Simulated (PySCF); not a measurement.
# C₁₆H₉F: NMR shifts, electronic excitations

What do calculations give for the NMR shifts, electronic excitations of C₁₆H₉F (`Fc1ccc2c(c1)-c1cccc3cccc-2c13`)?

Computed with PySCF 2.14.0 and routines of our own; the level stands in each step. Atoms count from 0.

### Step 1. The starting structure

26 atoms, charge 0, multiplicity 1; geometry from: GFN2-xTB.

### Step 2. NMR shifts: GIAO OPBE/def2-SVP

Job settings and geometry (Å):

```
{"job": {"kind": "nmr", "basis": "def2-SVP", "pop": false, "xc": "OPBE", "scf": {"guess": "atom"}}, "charge": 0, "multiplicity": 1}
F      4.844601    -1.146387     0.111034
C      3.640937    -0.544283    -0.019679
C      3.604192     0.770767    -0.448979
C      2.379555     1.409416    -0.590376
C      1.222526     0.713633    -0.299189
C      1.284490    -0.636169     0.139703
C      2.500379    -1.273693     0.282176
C     -0.076783    -1.108444     0.368758
C     -0.651916    -2.282105     0.784514
C     -2.055780    -2.344788     0.881447
C     -2.871777    -1.282213     0.577578
C     -2.313712    -0.057208     0.145220
C     -2.986856     1.134465    -0.210315
C     -2.273207     2.237886    -0.610167
C     -0.866548     2.250959    -0.689965
C     -0.180674     1.111736    -0.353636
C     -0.921665    -0.019385     0.057637
H      4.529515     1.280644    -0.667116
H      2.339742     2.435009    -0.924586
H      2.580933    -2.296862     0.613258
H     -0.061250    -3.150179     1.036626
H     -2.502692    -3.272648     1.210262
H     -3.944444    -1.378105     0.667594
H     -4.065843     1.172829    -0.164863
H     -2.806439     3.139716    -0.877694
H     -0.359913     3.148974    -1.011278
```

With the program's defaults for keys left out, this is: GIAO OPBE/def2-SVP NMR shielding, non-relativistic, gas phase.

Launch:

```sh
> OMP_NUM_THREADS=1 python large_run.py task.json out
```

This one command runs all jobs of the session in turn.

Standard output:

```text
final grid: 215800 points
cycle   1  E = -713.5402703759  dE =  5.486e+00  |g| = 1.439e+00  |ddm| = 8.171e+00
cycle   2  E = -712.9885429170  dE =  5.517e-01  |g| = 2.003e+00  |ddm| = 5.138e+00
cycle   3  E = -714.0140654164  dE = -1.026e+00  |g| = 7.690e-01  |ddm| = 4.205e+00
cycle   4  E = -714.1710933948  dE = -1.570e-01  |g| = 2.165e-01  |ddm| = 1.271e+00
cycle   5  E = -714.1794684314  dE = -8.375e-03  |g| = 1.281e-01  |ddm| = 4.294e-01
cycle   6  E = -714.1835948350  dE = -4.126e-03  |g| = 4.455e-02  |ddm| = 2.238e-01
cycle   7  E = -714.1841156090  dE = -5.208e-04  |g| = 2.079e-02  |ddm| = 8.033e-02
cycle   8  E = -714.1842295377  dE = -1.139e-04  |g| = 2.357e-03  |ddm| = 2.855e-02
cycle   9  E = -714.1842295275  dE =  1.021e-08  |g| = 2.351e-03  |ddm| = 6.146e-03
cycle  10  E = -714.1842315165  dE = -1.989e-06  |g| = 4.393e-04  |ddm| = 3.483e-03
cycle  11  E = -714.1842294364  dE =  2.080e-06  |g| = 4.235e-04  |ddm| = 1.131e-03
cycle  12  E = -714.1842328149  dE = -3.379e-06  |g| = 4.565e-05  |ddm| = 6.167e-04
converged SCF energy = -714.1842328149

GIAO shielding tensors (ppm)
atom      isotropic    diamagn.    paramagn.     s11        s22        s33       span
  0 F      280.787     466.532    -185.745    194.809    276.526    371.028    176.219
  1 C       35.130     259.723    -224.593    -30.103     45.496     89.996    120.099
  2 C       86.569     247.938    -161.369     14.561     68.129    177.016    162.455
  3 C       78.436     247.993    -169.557     -4.410     56.128    183.589    187.999
  4 C       66.376     261.765    -195.389     -3.859     46.334    156.653    160.512
  5 C       59.718     262.448    -202.730     -9.814     37.147    151.820    161.635
  6 C       90.867     245.839    -154.972     25.496     69.884    177.219    151.723
  7 C       64.471     259.540    -195.069    -10.065     39.589    163.890    173.955
  8 C       79.933     249.078    -169.145     -0.614     53.754    186.658    187.271
  9 C       73.679     249.342    -175.662    -18.295     56.344    182.989    201.284
 10 C       73.188     244.054    -170.865    -10.777     54.060    176.282    187.059
 11 C       73.857     259.878    -186.021      7.715     10.287    203.569    195.854
 12 C       74.531     244.019    -169.488     -9.160     56.480    176.271    185.432
 13 C       73.360     249.371    -176.012    -18.748     56.188    182.638    201.386
 14 C       80.651     249.122    -168.472      0.909     54.651    186.392    185.483
 15 C       64.238     259.620    -195.381    -10.701     39.438    163.979    174.680
 16 C       67.030     270.878    -203.848      6.465     15.318    179.307    172.842
 17 H       24.842      28.166      -3.324     21.187     25.557     27.782      6.595
 18 H       23.909      34.067     -10.157     18.982     24.476     28.270      9.288
 19 H       24.254      33.861      -9.607     19.302     24.817     28.644      9.342
 20 H       23.768      34.493     -10.725     18.450     24.446     28.407      9.957
 21 H       24.046      28.452      -4.406     19.550     24.944     27.643      8.093
 22 H       23.955      30.244      -6.289     19.438     24.475     27.954      8.516
 23 H       24.027      30.256      -6.229     19.495     24.597     27.988      8.493
 24 H       24.067      28.468      -4.401     19.610     24.944     27.646      8.036
 25 H       23.844      34.598     -10.754     18.567     24.608     28.356      9.790
```

Run time: 43 s. Hardware: 1 thread of Arm Neoverse N1, shared host; peak memory 0.67 GiB.

The references, computed at this level on geometries of the same kind, shield at (ppm): ¹H TMS 31.78, ¹³C TMS 195.4, ¹⁹F CFCl3 182.8. Their shielding less the atom's gives the shift. The references are single molecules in the gas phase, so shifts against H2O, NH3, PH3, H3PO4 or CFCl3 are not on the usual liquid scales and can be off by tens of ppm.

```
atoms                       environment  σ (ppm)  δ (ppm)
   C1  aromatic carbon bearing fluorine     35.1    160.3
   C5       substituted aromatic carbon     59.7    135.7
  C15       substituted aromatic carbon     64.2    131.2
   C7       substituted aromatic carbon     64.5    131.0
   C4       substituted aromatic carbon     66.4    129.1
  C16       ring-fusion aromatic carbon     67.0    128.4
  C10                       aromatic CH     73.2    122.3
  C13                       aromatic CH     73.4    122.1
   C9                       aromatic CH     73.7    121.8
  C11       ring-fusion aromatic carbon     73.9    121.6
  C12                       aromatic CH     74.5    120.9
   C3                       aromatic CH     78.4    117.0
   C8                       aromatic CH     79.9    115.5
  C14                       aromatic CH     80.7    114.8
   C2                       aromatic CH     86.6    108.9
   C6                       aromatic CH     90.9    104.6
  H20        hydrogen on an aromatic CH    23.77     8.01
  H25        hydrogen on an aromatic CH    23.84     7.93
  H18        hydrogen on an aromatic CH    23.91     7.87
  H22        hydrogen on an aromatic CH    23.96     7.82
  H23        hydrogen on an aromatic CH    24.03     7.75
  H21        hydrogen on an aromatic CH    24.05     7.73
  H24        hydrogen on an aromatic CH    24.07     7.71
  H19        hydrogen on an aromatic CH    24.25     7.52
  H17        hydrogen on an aromatic CH    24.84     6.94
   F0                     aryl fluorine    280.8    -98.0
```

Ring of atoms C1, C2, C3, C4, C5, C6: NICS(0) -6.7, NICS(1) -7.9, NICS(1)zz -18.3 ppm (means of both faces).

Ring of atoms C4, C5, C7, C15, C16: NICS(0) 5.7, NICS(1) -0.1, NICS(1)zz 7.9 ppm (means of both faces).

Ring of atoms C7, C8, C9, C10, C11, C16: NICS(0) -7.0, NICS(1) -9.4, NICS(1)zz -23.2 ppm (means of both faces).

### Step 3. Electronic excitations: TDDFT wB97X-D/def2-SVP

Settings changed since step 2:

```diff
@@ -1,2 +1,2 @@
-{"job": {"kind": "nmr", "basis": "def2-SVP", "pop": false, "xc": "OPBE", "scf": {"guess": "atom"}}, "charge": 0, "multiplicity": 1}
+{"job": {"kind": "uv", "basis": "def2-SVP", "grid": 1, "kgrid": 1, "vcut": 0.6, "nstates": 10, "ntriplets": 2, "tda": false, "delta": [], "pop": false, "xc": "wB97X-D"}, "charge": 0, "multiplicity": 1}
 F      4.844601    -1.146387     0.111034
```

Method: TDDFT wB97X-D/def2-SVP, vertical, gas phase, core orbitals frozen in the response, virtual orbitals cut by energy.

Standard output:

```text
start: PBE on a coarse grid of 22822 points
cycle   1  E = -713.3260915293  dE =  2.840e+00  |g| = 7.154e-01  |ddm| = 7.885e+00
cycle   2  E = -713.1925334940  dE =  1.336e-01  |g| = 1.048e+00  |ddm| = 2.455e+00
cycle   3  E = -713.4353023612  dE = -2.428e-01  |g| = 2.962e-01  |ddm| = 1.662e+00
cycle   4  E = -713.4590076587  dE = -2.371e-02  |g| = 9.230e-02  |ddm| = 4.806e-01
cycle   5  E = -713.4607105138  dE = -1.703e-03  |g| = 4.829e-02  |ddm| = 1.592e-01
cycle   6  E = -713.4612972811  dE = -5.868e-04  |g| = 1.587e-02  |ddm| = 9.042e-02
cycle   7  E = -713.4613613195  dE = -6.404e-05  |g| = 7.625e-03  |ddm| = 2.967e-02
final grid: 101393 points
cycle   8  E = -714.2110570741  dE = -1.045e-02  |g| = 5.565e-02  |ddm| = 1.476e+00
cycle   9  E = -714.2115159089  dE = -4.588e-04  |g| = 5.349e-02  |ddm| = 2.046e-01
cycle  10  E = -714.2120443989  dE = -5.285e-04  |g| = 8.649e-03  |ddm| = 6.549e-02
cycle  11  E = -714.2120768482  dE = -3.245e-05  |g| = 3.231e-03  |ddm| = 2.907e-02
cycle  12  E = -714.2120800337  dE = -3.186e-06  |g| = 1.516e-03  |ddm| = 7.868e-03
cycle  13  E = -714.2120814698  dE = -1.436e-06  |g| = 5.084e-04  |ddm| = 2.863e-03
cycle  14  E = -714.2120817017  dE = -2.319e-07  |g| = 2.032e-04  |ddm| = 1.608e-03
cycle  15  E = -714.2120829512  dE = -1.250e-06  |g| = 8.170e-05  |ddm| = 8.786e-04
converged SCF energy = -714.2120829512

Static polarisability (au): isotropic 162.136, principal 60.735 192.575 233.100

Singlet excitations
state   eV       nm        f      main configurations
  1   3.7705    328.8   0.00997   H-1->L 0.57, H->L 0.33
  2   4.1123    301.5   0.20661   H->L 0.59, H-1->L 0.30
  3   4.5771    270.9   0.04933   H-2->L 0.57, H->L+2 0.13, H->L+1 0.12
  4   5.0653    244.8   0.28760   H-1->L+1 0.40, H-3->L 0.25, H->L+1 0.16
  5   5.6204    220.6   0.05976   H->L+1 0.61, H-1->L+1 0.14
  6   5.7118    217.1   0.11346   H-1->L+1 0.24, H-1->L+2 0.22, H->L+2 0.17
  7   6.0472    205.0   0.49525   H-3->L 0.42, H->L+2 0.25, H-1->L+1 0.10
  8   6.1115    202.9   0.49463   H-1->L+2 0.37, H->L+2 0.21, H-2->L 0.16
  9   6.4763    191.4   0.00020   H-6->L 0.74, H-5->L 0.20
 10   6.5176    190.2   0.00000   H-5->L 0.71, H-6->L 0.21

Triplet excitations (Tamm-Dancoff, eV): 2.7950 3.0542
```

It took 1.7 min on 1 thread of Arm Neoverse N1, shared host; peak memory 0.61 GiB.

Frontier orbitals and where they lie:

```
orbital      eV                        atoms
 HOMO−4  -10.72    C2 18 %, C10 11 %, C7 8 %
 HOMO−3   -9.77    C6 26 %, C3 18 %, C5 11 %
 HOMO−2   -9.03  C11 19 %, C8 17 %, C14 17 %
 HOMO−1   -8.22   C2 17 %, C4 14 %, C10 12 %
   HOMO   -7.98   C12 16 %, C15 14 %, C1 9 %
   LUMO   -0.50  C10 13 %, C12 12 %, C8 10 %
 LUMO+1    0.88   C3 19 %, C6 15 %, C11 10 %
 LUMO+2    1.47  C16 23 %, C13 13 %, C9 11 %
 LUMO+3    2.44    C1 19 %, C2 14 %, C4 12 %
```

With each of the 10 states as a Gaussian band of 0.4 eV half-width at 1/e, the curve within the window shown has maxima at 299 nm (ε 9,200), 243 nm (ε 13,000), 205 nm (ε 43,000) L/(mol cm). Beyond the last state computed it falls off for lack of states. The curve at chosen wavelengths:

```tsv
nm	ε (L/mol/cm)
182	1385
190	11445
199	35375
207	41923
215	29228
224	15559
232	12114
241	12848
249	12320
257	9945
266	7420
274	6739
282	7405
291	8636
299	9157
307	8702
316	7215
324	5510
332	3878
341	2413
349	1496
358	834
366	480
374	271
383	140
391	76
```

Ground-state properties from the same run:

```
           property  computed
  dipole moment (D)      1.99
polarisability (Å³)     24.03
 HOMO–LUMO gap (eV)      7.47
      −ε(HOMO) (eV)      7.98
```

### Step 4. Electronic excitations (C16H9F (+2) (triplet)): LC-wPBE/def2-SVP

Settings changed since step 3:

```diff
@@ -1,2 +1,2 @@
-{"job": {"kind": "uv", "basis": "def2-SVP", "grid": 1, "kgrid": 1, "vcut": 0.6, "nstates": 10, "ntriplets": 2, "tda": false, "delta": [], "pop": false, "xc": "wB97X-D"}, "charge": 0, "multiplicity": 1}
+{"job": {"kind": "uv", "basis": "def2-SVP", "grid": 1, "kgrid": 1, "vcut": null, "nstates": 5, "ntriplets": 2, "tda": false, "delta": [], "pop": false, "xc": "LC-wPBE", "scf": {"max_cycle": 59}}, "charge": 2, "multiplicity": 3}
 F      4.844601    -1.146387     0.111034
```

Level: LC-wPBE/def2-SVP.

Standard output:

```text
NotImplementedError: this response code serves closed shells only; the SCF ended at -713.20266538 Eh with <S^2> = 2.0814
```

It took 72 s on 1 thread of Arm Neoverse N1, shared host; peak memory 0.65 GiB.

Diagnosis: The input makes an open shell, and this response code serves closed shells alone. The remedy is to restore the closed-shell charge and spin, or use an unrestricted response code.

(Part 1 of 2 ends here.)
